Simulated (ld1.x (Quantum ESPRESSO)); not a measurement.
# A TM potential for Mn, from input to tests

Aim: build the potential from the settings below, then test how well it stands in for the atom: other configurations, scattering, ghost states and the plane-wave cutoff that it needs.

Method: ld1.x (Quantum ESPRESSO) 7.5, PBE, scalar-relativistic.

**1. The atom and the settings**

The settings as typed:

| Property | Result |
| --- | --- |
| element | manganese (Mn, Z = 25) |
| type | norm-conserving Troullier–Martins (Kleinman–Bylander form) |
| frozen core | [Ar] |
| valence charge | 7 |
| reference configuration | 3d5 4s2 4p0 |
| partial waves | 4s (bound): rc 1.95 bohr; 4p (bound, empty): rc 2.65 bohr; 3d (bound): rc 1.00 bohr |
| local potential | all-electron potential smoothed inside 1.15 bohr (lloc = -1) |
| core correction | not asked for |

The outer shells as boxes (Hund's rule for the drawing; the calculation is spin-unpolarised):

```
[Ar] core
3d [↑ ][↑ ][↑ ][↑ ][↑ ]
4s [↑↓]
4p [  ][  ][  ]
```

The nodes and maxima of the atom's own shells, from an earlier all-electron run, set the scale for the radii.

All-electron outer shells of the reference configuration (PBE, scalar-relativistic, ld1.x):

```csv
shell,level (eV),outermost node (bohr),outermost maximum (bohr)
3s,-85.88,0.34,0.74
3p,-54.59,0.31,0.75
3d,-6.77,–,0.76
4s,-5.11,1.05,2.51
4p,-1.37,1.16,3.43
```

**2. The generation run**

Contents of Mn.in:

```
 &input
   title='Mn', zed=25., rel=1, dft='PBE', iswitch=3,
   config='[Ar] 3d5 4s2 4p0',
   nld=3, rlderiv=2.90, eminld=-2.0, emaxld=5.0, deld=0.02
 /
 &inputp
   pseudotype=2, tm=.true., lloc=-1, rcloc=1.15,
   nlcc=.false.,
   file_pseudopw='Mn.UPF', file_wfcaegen='ae.wfc', file_wfcncgen='nc.wfc', file_beta='beta', file_chi='chi'
 /
3
4S  1  0   2.00   0.00  1.95  1.95  0.0
4P  2  1   0.00   0.00  2.65  2.65  0.0
3D  3  2   5.00   0.00  1.00  1.00  0.0
 &test
   configts(1)='3d5 4s2 4p0'
 /
```

Run with:

```bash
ld1.x < Mn.in > Mn.out
```

The output, Mn.out (without the banner and most projector matrices):

```text
     Program LD1 v.7.5
     --------------------------- All-electron run ----------------------------

     Mn
     scalar relativistic calculation

     atomic number is 25.00
     dft =PBE   lsd =0 sic =0 latt =0  beta=0.20 tr2=1.0E-14
     Exchange-correlation= PBE
                           (   1   4   3   4   0   0   0)
     mesh =1187 r(mesh) = 100.09544 a.u. xmin = -7.00 dx = 0.01250
     1 Ry =  13.60569312 eV, c = 137.03599908

     n l     nl                  e(Ry)          e(Ha)          e(eV)
     1 0     1S 1( 2.00)      -472.5632      -236.2816     -6429.5493
     2 0     2S 1( 2.00)       -54.6792       -27.3396      -743.9485
     2 1     2P 1( 6.00)       -46.3180       -23.1590      -630.1890
     3 0     3S 1( 2.00)        -6.3120        -3.1560       -85.8792
     3 1     3P 1( 6.00)        -4.0125        -2.0063       -54.5931
     3 2     3D 1( 5.00)        -0.4977        -0.2488        -6.7709
     4 0     4S 1( 2.00)        -0.3753        -0.1877        -5.1069
     4 1     4P 1( 0.00)        -0.1007        -0.0504        -1.3704

     final scf error:  4.0E-15 reached in  30 iterations

     Etot =   -2316.594182 Ry,   -1158.297091 Ha,  -31518.869530 eV

     Ekin =    2342.158424 Ry,    1171.079212 Ha,   31866.688766 eV
     Encl =   -5530.002709 Ry,   -2765.001355 Ha,  -75239.519833 eV
     Eh   =     975.096519 Ry,     487.548260 Ha,   13266.864008 eV
     Exc  =    -103.846416 Ry,     -51.923208 Ha,   -1412.902472 eV

     normalization and overlap integrals

     s(1S/1S) =  1.000000  <r> =   0.0609  <r2> =    0.0050  r(max) =   0.0400
     s(2S/2S) =  1.000000  <r> =   0.2794  <r2> =    0.0922  r(max) =   0.2331
     s(2P/2P) =  1.000000  <r> =   0.2471  <r2> =    0.0751  r(max) =   0.1885
     s(3S/3S) =  1.000000  <r> =   0.8515  <r2> =    0.8370  r(max) =   0.7361
     s(3P/3P) =  1.000000  <r> =   0.9042  <r2> =    0.9647  r(max) =   0.7547
     s(3D/3D) =  1.000000  <r> =   1.2233  <r2> =    2.0288  r(max) =   0.7642
     s(4S/4S) =  1.000000  <r> =   3.0940  <r2> =   11.1372  r(max) =   2.5058
     s(4P/4P) =  1.000000  <r> =   4.5354  <r2> =   24.7127  r(max) =   3.4251

     ------------------------ End of All-electron run ------------------------

     --------------------- Generating NC pseudopotential ---------------------

      Generating local potential from pseudized AE potential:
      Matching radius rcloc =   1.1500

      Local pseudo, rcloc= 1.140 Estimated cut-off energy=    19.07 Ry

      Wfc   4S  rcut= 1.927  Using Troullier-Martins method

      Wfc   4P  rcut= 2.667  Using Troullier-Martins method

      Wfc   3D  rcut= 1.006  Using Troullier-Martins method

     ------------------- End of pseudopotential generation -------------------

     [... the all-electron block is printed once more ...]


     Computing logarithmic derivative in   2.89329
     Computing logarithmic derivative in   2.89329
     Computing the partial wave expansion
     R is outside the sphere for l=    0 j= 0.00
     R is outside the sphere for l=    1 j= 0.00
     R is outside the sphere for l=    2 j= 0.00

     ---------------------- Testing the pseudopotential ----------------------

     Mn
     scalar relativistic calculation

     atomic number is 25.00   valence charge is  7.00
     dft =PBE   lsd =0 sic =0 latt =0  beta=0.20 tr2=1.0E-14
     mesh =1187 r(mesh) = 100.09544 xmin = -7.00 dx = 0.01250

     n l     nl             e AE (Ry)        e PS (Ry)    De AE-PS (Ry)
     3 2     3D   1( 5.00)       -0.49765       -0.49763       -0.00002
     1 0     4S   1( 2.00)       -0.37535       -0.37535       -0.00000
     2 1     4P   1( 0.00)       -0.10072       -0.10072       -0.00000

     eps = 5.6E-15  iter =  9

     Etot =   -2316.594182 Ry,   -1158.297091 Ha,  -31518.869530 eV
     Etotps =   -29.137960 Ry,     -14.568980 Ha,    -396.442139 eV

     Ekin =      57.799058 Ry,      28.899529 Ha,     786.396243 eV
     Encl =     -92.968547 Ry,     -46.484273 Ha,   -1264.901514 eV
     Ehrt =      27.711274 Ry,      13.855637 Ha,     377.031094 eV
     Ecxc =      -6.188142 Ry,      -3.094071 Ha,     -84.193961 eV
     Epseu=     -15.491603 Ry,      -7.745802 Ha,    -210.774000 eV

     ---------------------- End of pseudopotential test ----------------------
```

It took 1.6 s on 1 thread of Neoverse-V1, shared host. (Generation and the later configuration tests together.)

All-electron and pseudo partial waves u(r) = r·R(r), from the program's wave files:

```
r (bohr)    4p AE   4p PS
   0.132   0.1017  0.0016
   0.265   0.0369  0.0064
   0.398  -0.0807  0.0144
   0.530  -0.1559  0.0256
   0.663  -0.1763  0.0402
   0.795  -0.1545  0.0579
   0.928  -0.1072  0.0791
   1.060  -0.0478  0.1032
   1.193   0.0162  0.1306
   1.325   0.0789  0.1605
   1.458   0.1386  0.1930
   1.590   0.1931  0.2268
   1.723   0.2426  0.2616
   1.855   0.2863  0.2959
   1.988   0.3250  0.3292
   2.120   0.3585  0.3600
   2.252   0.3873  0.3877
   2.385   0.4120  0.4121
   2.518   0.4326  0.4326
   2.650   0.4494  0.4494
   2.782   0.4627  0.4627
   2.915   0.4730  0.4730
   3.048   0.4804  0.4804
   3.180   0.4852  0.4852
   3.312   0.4877  0.4877
   3.445   0.4881  0.4881
```

**3. Configuration tests**

Contents of Mn.test.in:

```
 &input
   title='Mn', zed=25., rel=1, dft='PBE', iswitch=2,
   config='[Ar] 3d5 4s2 4p0'
 /
 &test
   file_pseudo='Mn.UPF', nconf=8,
   configts(1)='3d5 4s2 4p0',
   configts(2)='3d5 4s1 4p0',
   configts(3)='3d5 4s0 4p0',
   configts(4)='3d4 4s0 4p0',
   configts(5)='3d3 4s0 4p0',
   configts(6)='3d4 4s2 4p1',
   configts(7)='3d5 4s1.5 4p0',
   configts(8)='3d5.5 4s1.5 4p0'
 /
```

Run with:

```bash
ld1.x < Mn.test.in > Mn.test.out
```

Mn.test.out, the pseudopotential blocks, each with the warnings that came before it:

```text
     ---------------------- Testing the pseudopotential ----------------------

     Mn
     scalar relativistic calculation

     atomic number is 25.00   valence charge is  7.00
     dft =PBE   lsd =0 sic =0 latt =0  beta=0.20 tr2=1.0E-14
     mesh =1187 r(mesh) = 100.09544 xmin = -7.00 dx = 0.01250

     n l     nl             e AE (Ry)        e PS (Ry)    De AE-PS (Ry)
     3 2     3D   1( 5.00)       -0.49765       -0.49763       -0.00002
     1 0     4S   1( 2.00)       -0.37535       -0.37535       -0.00000
     2 1     4P   1( 0.00)       -0.10072       -0.10072       -0.00000

     eps = 5.3E-15  iter =  8

     Etot =   -2316.594182 Ry,   -1158.297091 Ha,  -31518.869530 eV
     Etotps =   -29.137959 Ry,     -14.568980 Ha,    -396.442134 eV

     Ekin =      57.799058 Ry,      28.899529 Ha,     786.396249 eV
     Encl =     -92.968547 Ry,     -46.484273 Ha,   -1264.901515 eV
     Ehrt =      27.711274 Ry,      13.855637 Ha,     377.031093 eV
     Ecxc =      -6.188142 Ry,      -3.094071 Ha,     -84.193961 eV
     Epseu=     -15.491603 Ry,      -7.745802 Ha,    -210.774001 eV

     ---------------------- End of pseudopotential test ----------------------

     Warning: n=2, l=1 expected 0 nodes, found 1
     ---------------------- Testing the pseudopotential ----------------------

     Mn
     scalar relativistic calculation

     atomic number is 25.00   valence charge is  7.00
     dft =PBE   lsd =0 sic =0 latt =0  beta=0.20 tr2=1.0E-14
     mesh =1187 r(mesh) = 100.09544 xmin = -7.00 dx = 0.01250

     n l     nl             e AE (Ry)        e PS (Ry)    De AE-PS (Ry)
     3 2     3D   1( 5.00)       -1.09569       -1.09057       -0.00512  !
     1 0     4S   1( 1.00)       -0.87298       -0.87100       -0.00198
     2 1     4P   1( 0.00)       -0.52869       -0.52869        0.00000

     eps = 6.7E-15  iter = 33

     Etot =   -2315.975618 Ry,   -1157.987809 Ha,  -31510.453542 eV
     Etotps =   -28.519922 Ry,     -14.259961 Ha,    -388.033305 eV
     dEtot_ae =       0.618564 Ry
     dEtot_ps =       0.618038 Ry,   Delta E=       0.000526 Ry

     Ekin =      58.575894 Ry,      29.287947 Ha,     796.965639 eV
     Encl =     -89.101236 Ry,     -44.550618 Ha,   -1212.284076 eV
     Ehrt =      23.897322 Ry,      11.948661 Ha,     325.139623 eV
     Ecxc =      -5.836298 Ry,      -2.918149 Ha,     -79.406879 eV
     Epseu=     -16.055603 Ry,      -8.027802 Ha,    -218.447612 eV

     ---------------------- End of pseudopotential test ----------------------

     ---------------------- Testing the pseudopotential ----------------------

     Mn
     scalar relativistic calculation

     atomic number is 25.00   valence charge is  7.00
     dft =PBE   lsd =0 sic =0 latt =0  beta=0.20 tr2=1.0E-14
     mesh =1187 r(mesh) = 100.09544 xmin = -7.00 dx = 0.01250

     n l     nl             e AE (Ry)        e PS (Ry)    De AE-PS (Ry)
     3 2     3D   1( 5.00)       -1.78734       -1.76947       -0.01786  !
     1 0     4S   1( 0.00)       -1.42860       -1.41386       -0.01474  !
     2 1     4P   1( 0.00)       -1.02115       -1.02115        0.00000

     eps = 1.6E-15  iter =  9

     Etot =   -2314.829120 Ry,   -1157.414560 Ha,  -31494.854637 eV
     Etotps =   -27.380444 Ry,     -13.690222 Ha,    -372.529919 eV
     dEtot_ae =       1.765062 Ry
     dEtot_ps =       1.757515 Ry,   Delta E=       0.007547 Ry

     Ekin =      59.670299 Ry,      29.835150 Ha,     811.855778 eV
     Encl =     -84.680348 Ry,     -42.340174 Ha,   -1152.134822 eV
     Ehrt =      20.128923 Ry,      10.064461 Ha,     273.867944 eV
     Ecxc =      -5.489705 Ry,      -2.744852 Ha,     -74.691239 eV
     Epseu=     -17.009613 Ry,      -8.504807 Ha,    -231.427579 eV

     ---------------------- End of pseudopotential test ----------------------

     ---------------------- Testing the pseudopotential ----------------------

     Mn
     scalar relativistic calculation

     atomic number is 25.00   valence charge is  7.00
     dft =PBE   lsd =0 sic =0 latt =0  beta=0.20 tr2=1.0E-14
     mesh =1187 r(mesh) = 100.09544 xmin = -7.00 dx = 0.01250

     n l     nl             e AE (Ry)        e PS (Ry)    De AE-PS (Ry)
     3 2     3D   1( 4.00)       -3.02839       -3.03727        0.00887  !
     1 0     4S   1( 0.00)       -2.21721       -2.18597       -0.03124  !
     2 1     4P   1( 0.00)       -1.72124       -1.72124        0.00000

     eps = 8.7E-15  iter =  7

     Etot =   -2312.438988 Ry,   -1156.219494 Ha,  -31462.335241 eV
     Etotps =   -24.997753 Ry,     -12.498876 Ha,    -340.111750 eV
     dEtot_ae =       4.155194 Ry
     dEtot_ps =       4.140207 Ry,   Delta E=       0.014987 Ry

     Ekin =      53.989493 Ry,      26.994747 Ha,     734.564478 eV
     Encl =     -72.782676 Ry,     -36.391338 Ha,    -990.258758 eV
     Ehrt =      14.148328 Ry,       7.074164 Ha,     192.497810 eV
     Ecxc =      -4.507956 Ry,      -2.253978 Ha,     -61.333862 eV
     Epseu=     -15.844942 Ry,      -7.922471 Ha,    -215.581418 eV

     ---------------------- End of pseudopotential test ----------------------

     Warning: n=1, l=0 expected 0 nodes, found 1
     ---------------------- Testing the pseudopotential ----------------------

     Mn
     scalar relativistic calculation

     atomic number is 25.00   valence charge is  7.00
     dft =PBE   lsd =0 sic =0 latt =0  beta=0.20 tr2=1.0E-14
     mesh =1187 r(mesh) = 100.09544 xmin = -7.00 dx = 0.01250

     n l     nl             e AE (Ry)        e PS (Ry)    De AE-PS (Ry)
     3 2     3D   1( 3.00)       -4.46327       -4.53084        0.06757  !
     1 0     4S   1( 0.00)       -3.10609       -3.55803        0.45194  !
     2 1     4P   1( 0.00)       -2.53034       -2.53034        0.00000

     eps = 1.0E-14  iter =  8

     Etot =   -2308.708065 Ry,   -1154.354033 Ha,  -31411.573444 eV
     Etotps =   -21.230596 Ry,     -10.615298 Ha,    -288.856973 eV
     dEtot_ae =       7.886117 Ry
     dEtot_ps =       7.907363 Ry,   Delta E=      -0.021247 Ry

     Ekin =      45.132685 Ry,      22.566343 Ha,     614.061468 eV
     Encl =     -57.951590 Ry,     -28.975795 Ha,    -788.471553 eV
     Ehrt =       8.595713 Ry,       4.297856 Ha,     116.950627 eV
     Ecxc =      -3.359944 Ry,      -1.679972 Ha,     -45.714365 eV
     Epseu=     -13.647460 Ry,      -6.823730 Ha,    -185.683149 eV

     ---------------------- End of pseudopotential test ----------------------

     BEWARE! Errors in PS-KS equations
     ---------------------- Testing the pseudopotential ----------------------

     Mn
     scalar relativistic calculation

     atomic number is 25.00   valence charge is  7.00
     dft =PBE   lsd =0 sic =0 latt =0  beta=0.20 tr2=1.0E-14
     mesh =1187 r(mesh) = 100.09544 xmin = -7.00 dx = 0.01250

     n l     nl             e AE (Ry)        e PS (Ry)    De AE-PS (Ry)
     3 2     3D   1( 4.00)       -0.95515       -1.51186        0.55671  !
     1 0     4S   1( 2.00)       -0.52826       -0.99260        0.46434  !
     2 1     4P   1( 1.00)       -0.19277       -0.19277        0.00000

     eps = 5.4E-15  iter = 49

     Etot =   -2316.020807 Ry,   -1158.010403 Ha,  -31511.068361 eV
     Etotps =   -28.350910 Ry,     -14.175455 Ha,    -385.733779 eV
     dEtot_ae =       0.573375 Ry
     dEtot_ps =       0.787050 Ry,   Delta E=      -0.213674 Ry

     Ekin =      52.438673 Ry,      26.219336 Ha,     713.464490 eV
     Encl =     -83.244370 Ry,     -41.622185 Ha,   -1132.597346 eV
     Ehrt =      21.686183 Ry,      10.843092 Ha,     295.055551 eV
     Ecxc =      -5.359479 Ry,      -2.679740 Ha,     -72.919431 eV
     Epseu=     -13.871917 Ry,      -6.935958 Ha,    -188.737044 eV

     ---------------------- End of pseudopotential test ----------------------

     ---------------------- Testing the pseudopotential ----------------------

     Mn
     scalar relativistic calculation

     atomic number is 25.00   valence charge is  7.00
     dft =PBE   lsd =0 sic =0 latt =0  beta=0.20 tr2=1.0E-14
     mesh =1187 r(mesh) = 100.09544 xmin = -7.00 dx = 0.01250

     n l     nl             e AE (Ry)        e PS (Ry)    De AE-PS (Ry)
     3 2     3D   1( 5.00)       -0.78360       -0.78159       -0.00202
     1 0     4S   1( 1.50)       -0.61587       -0.61548       -0.00039
     2 1     4P   1( 0.00)       -0.30421       -0.30421        0.00000

     eps = 4.2E-15  iter = 21

     Etot =   -2316.347180 Ry,   -1158.173590 Ha,  -31515.508893 eV
     Etotps =   -28.891002 Ry,     -14.445501 Ha,    -393.082103 eV
     dEtot_ae =       0.247002 Ry
     dEtot_ps =       0.246958 Ry,   Delta E=       0.000044 Ry

     Ekin =      58.149254 Ry,      29.074627 Ha,     791.160905 eV
     Encl =     -91.113291 Ry,     -45.556646 Ha,   -1239.659478 eV
     Ehrt =      25.817679 Ry,      12.908840 Ha,     351.267419 eV
     Ecxc =      -6.015181 Ry,      -3.007590 Ha,     -81.840701 eV
     Epseu=     -15.729463 Ry,      -7.864732 Ha,    -214.010248 eV

     ---------------------- End of pseudopotential test ----------------------

     ---------------------- Testing the pseudopotential ----------------------

     Mn
     scalar relativistic calculation

     atomic number is 25.00   valence charge is  7.00
     dft =PBE   lsd =0 sic =0 latt =0  beta=0.20 tr2=1.0E-14
     mesh =1187 r(mesh) = 100.09544 xmin = -7.00 dx = 0.01250

     n l     nl             e AE (Ry)        e PS (Ry)    De AE-PS (Ry)
     3 2     3D   1( 5.50)       -0.35949       -0.35437       -0.00512  !
     1 0     4S   1( 1.50)       -0.33681       -0.33854        0.00174
     2 1     4P   1( 0.00)       -0.08287       -0.08360        0.00073

     eps = 6.8E-15  iter = 29

     Etot =   -2316.629599 Ry,   -1158.314799 Ha,  -31519.351400 eV
     Etotps =   -29.171403 Ry,     -14.585701 Ha,    -396.897156 eV
     dEtot_ae =      -0.035417 Ry
     dEtot_ps =      -0.033444 Ry,   Delta E=      -0.001973 Ry

     Ekin =      59.707678 Ry,      29.853839 Ha,     812.364350 eV
     Encl =     -94.942751 Ry,     -47.471375 Ha,   -1291.761933 eV
     Ehrt =      28.576158 Ry,      14.288079 Ha,     388.798437 eV
     Ecxc =      -6.353747 Ry,      -3.176873 Ha,     -86.447129 eV
     Epseu=     -16.158742 Ry,      -8.079371 Ha,    -219.850882 eV

     ---------------------- End of pseudopotential test ----------------------
```

1 test gave no usable energy difference (3d4 4s2 4p1).

Excitation and ionisation energies from 3d5 4s2 4p0, with the error of the potential. A star marks tests that logged a warning.

```tsv
valence configuration	charge	ΔE all-electron (eV)	error AE − PS (meV)
3d5 4s1 4p0 *	+1	8.416	+7.2
3d5 4s0 4p0	+2	24.015	+103
3d4 4s0 4p0	+3	56.534	+204
3d3 4s0 4p0 *	+4	107.296	-289
3d5 4s1.5 4p0	+0.5	3.361	+0.6
3d5.5 4s1.5 4p0	0	-0.482	-27
```

**4. Logarithmic derivatives**

Taken from the files of the generation run. The phase is arctan(r·u′/u) with u = r·R, unwrapped, with energies in Ry. A pole is an energy at which the radial function vanishes at the test radius. The pseudo phase is shifted by a multiple of π to meet the all-electron one at the reference energy. Levels narrower than the energy grid can be missing from the poles. The last column is the largest difference on the grid between −1 and +1 Ry.

| channel | radius (bohr) | reference (Ry) | poles AE | poles PS | window around the reference with phases within 0.05 rad (Ry) | largest difference near zero (rad) |
| --- | --- | --- | --- | --- | --- | --- |
| s | 2.89 | -0.38 | 0.98 | 0.93 | below 2.1 | 0.008 |
| p | 2.89 | -0.10 | 1.83 | -0.51, 1.90 | above -0.4 | 3.126 |
| d | 2.89 | -0.50 | -0.40, 3.33 | -0.40, 3.36 | the whole range | 0.004 |

Phases (rad) along the scan:

```csv
E (Ry),p AE,p PS,d AE,d PS
-2.00,1.300,4.437,1.331,1.331
-1.52,1.250,4.385,1.293,1.293
-1.04,1.164,4.296,1.217,1.217
-0.56,0.978,4.058,-0.060,-0.060
-0.08,0.374,0.374,-1.839,-1.839
0.40,-0.876,-0.860,-2.025,-2.024
0.88,-1.327,-1.314,-2.400,-2.396
1.36,-1.486,-1.475,-3.513,-3.500
1.84,-1.573,-1.562,-4.286,-4.280
2.32,-1.636,-1.626,-4.526,-4.522
2.80,-1.697,-1.685,-4.636,-4.633
3.28,-1.771,-1.756,-4.706,-4.703
3.76,-1.890,-1.870,-4.762,-4.758
4.24,-2.170,-2.139,-4.817,-4.812
4.72,-3.164,-3.167,-4.886,-4.877
```

**5. Cutoff and ghost test in a Bessel basis**

A separate test, outside the generator: the pseudo-atom's Hamiltonian at the reference potential is diagonalised in spherical Bessel functions j_l(qr) that vanish at 20 bohr, with q² up to the cutoff.

All-electron valence levels (Ry): 4s -0.3754, 4p -0.1007, 3d -0.4976. The lowest levels of each channel (Ry) by cutoff; the last column sums, over occupied levels, occupation times the distance from the level at 400 Ry. A positive value at high cutoff is not a bound level.

| cutoff (Ry) | s #1 | s #2 | p #1 | p #2 | d #1 | f #1 | Σ f·Δε (mRy) |
| --- | --- | --- | --- | --- | --- | --- | --- |
| 8 | -0.6849 | -0.3218 | -0.1005 | 0.0465 | 0.0533 | 0.1098 | 2861.7 |
| 18 | -5.4541 | -0.3740 | -0.1007 | 0.0465 | 0.0513 | 0.1098 | 2747.5 |
| 30 | -6.9170 | -0.3748 | -0.1007 | 0.0180 | 0.0484 | 0.1098 | 2731.5 |
| 50 | -7.4209 | -0.3753 | -0.4216 | -0.1007 | 0.0185 | 0.1098 | 2581.1 |
| 80 | -7.4976 | -0.3753 | -0.4992 | -0.1007 | -0.1840 | 0.1098 | 1568.1 |
| 120 | -7.5007 | -0.3754 | -0.5031 | -0.1007 | -0.4351 | 0.1098 | 312.7 |
| 180 | -7.5008 | -0.3754 | -0.5032 | -0.1007 | -0.4966 | 0.1098 | 5.0 |
| 230 | -7.5008 | -0.3754 | -0.5032 | -0.1007 | -0.4975 | 0.1098 | 0.8 |
| 300 | -7.5008 | -0.3754 | -0.5032 | -0.1007 | -0.4976 | 0.1098 | 0.2 |
| 400 | -7.5008 | -0.3754 | -0.5032 | -0.1007 | -0.4976 | 0.1098 | 0.0 |

The sum stays within 10 mRy from 180 Ry and within 1 mRy from 230 Ry. The sum leaves out empty levels, which can need more. Ghost test: ghost states, bound below the all-electron valence or empty levels of the same l: s at -102.1 eV, p at -6.8 eV.

**6. Summary of results**

| quantity | value |
| --- | --- |
| cutoffs for 10 and 1 mRy, occupied levels | 180 Ry and 230 Ry |
| bound ghosts | s at -102.05 eV, p at -6.85 eV |
| largest test error (AE − PS) | -289 meV, for 3d3 4s0 4p0 (one of 3 tests with a warning) (1 test unsolved) |
| largest phase difference near zero energy, channels read | 3.126 rad |

A bound ghost (s, p) makes it unfit for use: electrons can fall into a state that the atom doesn't have. By total energies transferability is fair for so large an energy: the largest error is 289 meV on 107.3 eV, for 3d3 4s0 4p0. That test lies far up in energy; among those under 40 eV, nearer to bonding, the largest error is 103 meV. Of the tests 1 gave no usable energy difference, which is a warning in itself. The potential is very hard: the looser tolerance needs 180 Ry. The slowest occupied level is 3d: taken alone it needs 180 Ry to come within 1 mRy, against 21 Ry for 4s. Near zero energy the largest phase difference among the channels read is 3.13 rad, in the p channel. A step near π is an extra or missing state, not a misfit of shape. The pseudo curves have a pole with no partner nearby in the atom's: p at -0.51 Ry. These are tests on the free atom; a crystal test is still owed.
